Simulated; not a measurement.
**Alloy of KMgF3 and KZnF3 (2 of 8 Mg sites exchanged), 40 atoms**

Aim: relax the alloy cell and compare the gap by PBEsol and HSE06.

All numbers are computed with an electronic-structure code (PAW, plane waves).

## 1. Starting point

40 atoms (8 K, 2 Zn, 6 Mg, 24 F); a = 8.020 Å, b = 8.020 Å, c = 8.020 Å, α = 90.00°, β = 90.00°, γ = 90.00°. All atoms were shaken off their sites by about 0.02 Å along each axis.

Plan of the steps: (2) PBEsol cell relaxation at the single k point (¼, ¼, ¼), on 7 threads of Arm Neoverse-V2; (3) HSE06 single point at the Γ point alone, on 7 threads of Arm Neoverse-V2.

## 2. PBEsol relaxation of the cell and the positions

in.yaml reads:

```yaml
crystal:
  lattice:
    - [8.020358, 0.000000, 0.000000]
    - [0.000000, 8.020358, 0.000000]
    - [0.000000, 0.000000, 8.020358]
  atoms:
    - { symbol: K, position: [0.000401, 0.000654, 0.994494] }
    - { symbol: K, position: [0.999985, 0.999551, 0.501118] }
    - { symbol: K, position: [0.004288, 0.501058, 0.997490] }
    - { symbol: K, position: [0.000430, 0.500780, 0.499994] }
    - { symbol: K, position: [0.501718, 0.997820, 0.001176] }
    - { symbol: K, position: [0.499613, 0.003676, 0.497215] }
    - { symbol: K, position: [0.494400, 0.500957, 0.002919] }
    - { symbol: K, position: [0.501029, 0.496513, 0.500356] }
    - { symbol: Zn, position: [0.247489, 0.253754, 0.247550] }
    - { symbol: Zn, position: [0.248860, 0.749793, 0.251966] }
    - { symbol: Mg, position: [0.254458, 0.250758, 0.747138] }
    - { symbol: Mg, position: [0.247503, 0.748546, 0.752946] }
    - { symbol: Mg, position: [0.749177, 0.246098, 0.250136] }
    - { symbol: Mg, position: [0.750993, 0.246401, 0.749823] }
    - { symbol: Mg, position: [0.749285, 0.749849, 0.253544] }
    - { symbol: Mg, position: [0.749699, 0.746490, 0.752870] }
    - { symbol: F, position: [0.247396, 0.248427, 0.996496] }
    - { symbol: F, position: [0.249213, 0.253161, 0.501792] }
    - { symbol: F, position: [0.248618, 0.746607, 0.001076] }
    - { symbol: F, position: [0.252756, 0.748683, 0.501616] }
    - { symbol: F, position: [0.746726, 0.245924, 0.994708] }
    - { symbol: F, position: [0.750539, 0.251968, 0.503008] }
    - { symbol: F, position: [0.748938, 0.751774, 0.005351] }
    - { symbol: F, position: [0.748261, 0.751243, 0.502435] }
    - { symbol: F, position: [0.000002, 0.250192, 0.255324] }
    - { symbol: F, position: [0.000257, 0.251099, 0.752830] }
    - { symbol: F, position: [0.999709, 0.752065, 0.245407] }
    - { symbol: F, position: [0.001285, 0.750897, 0.750995] }
    - { symbol: F, position: [0.505654, 0.249259, 0.252711] }
    - { symbol: F, position: [0.498776, 0.246028, 0.745877] }
    - { symbol: F, position: [0.503282, 0.749625, 0.248648] }
    - { symbol: F, position: [0.501954, 0.752869, 0.749969] }
    - { symbol: F, position: [0.253320, 0.995585, 0.247662] }
    - { symbol: F, position: [0.248806, 0.999146, 0.748835] }
    - { symbol: F, position: [0.251266, 0.503304, 0.254890] }
    - { symbol: F, position: [0.249384, 0.502177, 0.749821] }
    - { symbol: F, position: [0.752009, 0.999232, 0.248463] }
    - { symbol: F, position: [0.749796, 0.999601, 0.752282] }
    - { symbol: F, position: [0.745664, 0.500245, 0.250710] }
    - { symbol: F, position: [0.748865, 0.495633, 0.745406] }
  symmetry: { detect: false }
kpoints:
  mp_grid: { grid: [1, 1, 1], shift: [0.25, 0.25, 0.25] }
hamiltonian:
  xc: pbesol
scf:
  occupations: { method: fermi_dirac, width: 0.01 }
relax:
  f_tol: 0.03
  max_steps: 80
  escape_saddle: false
  adjacent_minimum: "off"
  cell: { fix: [shape] }
output:
  forces: true
  eigenvalues: true
  populations: true
```

Command:

```console
$ dft run in.yaml --threads 7 --pin off --max-ram 13300MiB --runs-dir r --events-out ev --progress --plain
```

Only the run's report was kept, not its log:

```csv
item,value
plane waves,10059
k points,1
bands,202
electrons,324
SCF iterations of the last step,8
free energy (eV),-49430.2214
E at zero smearing (eV),-49430.2214
Fermi energy (eV),6.596
largest force (eV/Å),0.007 on atom 21
pressure (GPa),-0.02
```

It took 16 s on 7 threads of Arm Neoverse-V2, shared host; peak memory 1.1 GiB.

Recorded steps of the relaxation (solves on a freshly chosen basis count as rows, and their energies jump a little):

| accepted step | energy change (eV) | largest force component (eV/Å) | SCF cycles | pressure (GPa) |
| --- | --- | --- | --- | --- |
| 1 | 0.000 | 0.596 | 8 | 0.00 |
| 2 | -0.087 | 0.343 | 7 | -0.02 |
| 3 | -0.152 | 0.007 | 7 | -0.01 |
| 4 | -0.152 | 0.007 | 8 | -0.02 |

Largest shifts, less the median shift:

```
atom  shift (Å)      dx      dy      dz
 F21      0.058   0.023   0.032   0.042
 F25      0.049  -0.025  -0.003  -0.042
 F40      0.049   0.006   0.034   0.035
  K7      0.049   0.044  -0.008  -0.019
  K1      0.048  -0.003  -0.007   0.047
 F33      0.047  -0.028   0.034   0.018
 F23      0.047   0.007  -0.016  -0.044
 F27      0.047  -0.023  -0.020   0.036
```

|  | before | after | change |
| --- | --- | --- | --- |
| a (Å) | 8.020 | 8.016 | -0.05 % |
| b (Å) | 8.020 | 8.016 | -0.05 % |
| c (Å) | 8.020 | 8.016 | -0.05 % |
| volume (Å³/atom) | 12.898 | 12.877 | -0.16 % |

Bond lengths by pair after relaxation (within a distance cut, which drops stretched bonds):

```csv
pair,count,mean (Å),spread (Å),least,most
F–K,96,2.834,0.002,2.828,2.839
F–Mg,36,1.999,0.010,1.979,2.006
F–Zn,12,2.020,0.011,2.003,2.029
```

Spacing of the frontier levels at the single k point (¼, ¼, ¼): 6.26 eV (3.463 to 9.728 eV).

## 3. HSE06 on the final geometry

in.yaml reads:

```yaml
crystal:
  lattice:
    - [8.015974, 0.000000, 0.000000]
    - [0.000000, 8.015974, 0.000000]
    - [0.000000, 0.000000, 8.015974]
  atoms:
    - { symbol: K, position: [0.000246, 0.999684, 0.000442] }
    - { symbol: K, position: [0.000411, 0.999769, 0.499945] }
    - { symbol: K, position: [0.000141, 0.499635, 0.000326] }
    - { symbol: K, position: [0.000227, 0.499479, 0.500013] }
    - { symbol: K, position: [0.499774, 0.999579, 0.000373] }
    - { symbol: K, position: [0.499690, 0.999527, 0.500057] }
    - { symbol: K, position: [0.500096, 0.499796, 0.000538] }
    - { symbol: K, position: [0.499983, 0.499817, 0.499964] }
    - { symbol: Zn, position: [0.250046, 0.249744, 0.250191] }
    - { symbol: Zn, position: [0.249991, 0.749656, 0.250157] }
    - { symbol: Mg, position: [0.249971, 0.249718, 0.750230] }
    - { symbol: Mg, position: [0.249993, 0.749676, 0.750183] }
    - { symbol: Mg, position: [0.750032, 0.249624, 0.250192] }
    - { symbol: Mg, position: [0.749974, 0.249651, 0.750171] }
    - { symbol: Mg, position: [0.750048, 0.749706, 0.250168] }
    - { symbol: Mg, position: [0.750040, 0.749740, 0.750074] }
    - { symbol: F, position: [0.249996, 0.249912, 0.997223] }
    - { symbol: F, position: [0.249821, 0.249607, 0.503237] }
    - { symbol: F, position: [0.250026, 0.749173, 0.997223] }
    - { symbol: F, position: [0.250149, 0.749948, 0.503122] }
    - { symbol: F, position: [0.749838, 0.249783, 0.000004] }
    - { symbol: F, position: [0.750299, 0.249590, 0.500327] }
    - { symbol: F, position: [0.750056, 0.749620, 0.999960] }
    - { symbol: F, position: [0.750121, 0.749871, 0.500215] }
    - { symbol: F, position: [0.997094, 0.249681, 0.250130] }
    - { symbol: F, position: [0.999851, 0.249918, 0.750379] }
    - { symbol: F, position: [0.997090, 0.749438, 0.249923] }
    - { symbol: F, position: [0.999912, 0.749469, 0.750081] }
    - { symbol: F, position: [0.503022, 0.249677, 0.250493] }
    - { symbol: F, position: [0.500124, 0.249401, 0.750049] }
    - { symbol: F, position: [0.503115, 0.749941, 0.250113] }
    - { symbol: F, position: [0.500180, 0.750097, 0.750217] }
    - { symbol: F, position: [0.250057, 0.999643, 0.249915] }
    - { symbol: F, position: [0.249663, 0.999669, 0.750446] }
    - { symbol: F, position: [0.250382, 0.499731, 0.250596] }
    - { symbol: F, position: [0.250239, 0.499691, 0.749992] }
    - { symbol: F, position: [0.750151, 0.999677, 0.250081] }
    - { symbol: F, position: [0.750281, 0.999749, 0.750241] }
    - { symbol: F, position: [0.749901, 0.499677, 0.250231] }
    - { symbol: F, position: [0.749773, 0.499678, 0.749825] }
kpoints:
  mp_grid: { grid: [1, 1, 1] }
hamiltonian:
  xc: hse06
scf:
  occupations: { method: fermi_dirac, width: 0.01 }
output:
  forces: true
  eigenvalues: true
  populations: true
  eigenstates: { kpoints: [[0, 0, 0]], e_range: [-6.0, 6.0], localisation: true }
```

Command:

```console
$ dft run in.yaml --threads 7 --pin off --max-ram 13300MiB --runs-dir r --events-out ev --progress --plain
```

From the report of the run (the log itself wasn't saved):

```
                   item             value
            plane waves             10059
               k points                 1
                  bands               202
              electrons               324
         SCF iterations                13
   outer exchange loops                 2
       free energy (eV)       -49946.9906
E at zero smearing (eV)       -49946.9906
      Fermi energy (eV)             5.938
   largest force (eV/Å)  0.092 on atom 19
```

Run time: 53 s. Hardware: 7 threads of Arm Neoverse-V2, shared host; peak memory 2.3 GiB.

Top filled level 1.886 eV, lowest empty level 9.990 eV: 8.10 eV apart at the Γ point alone.

The states next to the gap (eigenstates.tsv), from the top filled level:

```csv
level (eV),spin,filling,atoms sharing it,main element,its share,largest atom
0.00,both,2.00,7.1,F,0.62,Zn10 (0.18)
8.10,both,0.00,26.8,F,0.57,–
```

Forces by HSE06 reach 0.09 eV/Å at most on these atoms (on F19).

## 4. Results

```
             level                  time   k points  top filled to lowest empty (eV)
PBEsol, relaxation  16 s (7 CPU threads)  (¼, ¼, ¼)                             6.26
             HSE06  53 s (7 CPU threads)          Γ                             8.10
```

```
     quantity                                                                      value
   relaxation                                           4 recorded steps, 0.15 eV gained
largest shift                                                               0.06 Å (F21)
 relaxed cell  a = 8.016 Å, b = 8.016 Å, c = 8.016 Å, α = 90.00°, β = 90.00°, γ = 90.00°
   mean bonds                                        F–K 2.834, F–Mg 1.999, F–Zn 2.020 Å
```

**What this shows.** Relaxation gains 0.15 eV, with shifts up to 0.06 Å (F21), while the volume changes by -0.2 %. The mean lengths of the listed bonds run from F–Mg 2.00 Å to F–K 2.83 Å. The relaxation ran on other k points, so part of any difference from the later rows can come from the mesh. With one k point the spacing samples only the states that fold onto it, so it can exceed the gap over the zone.
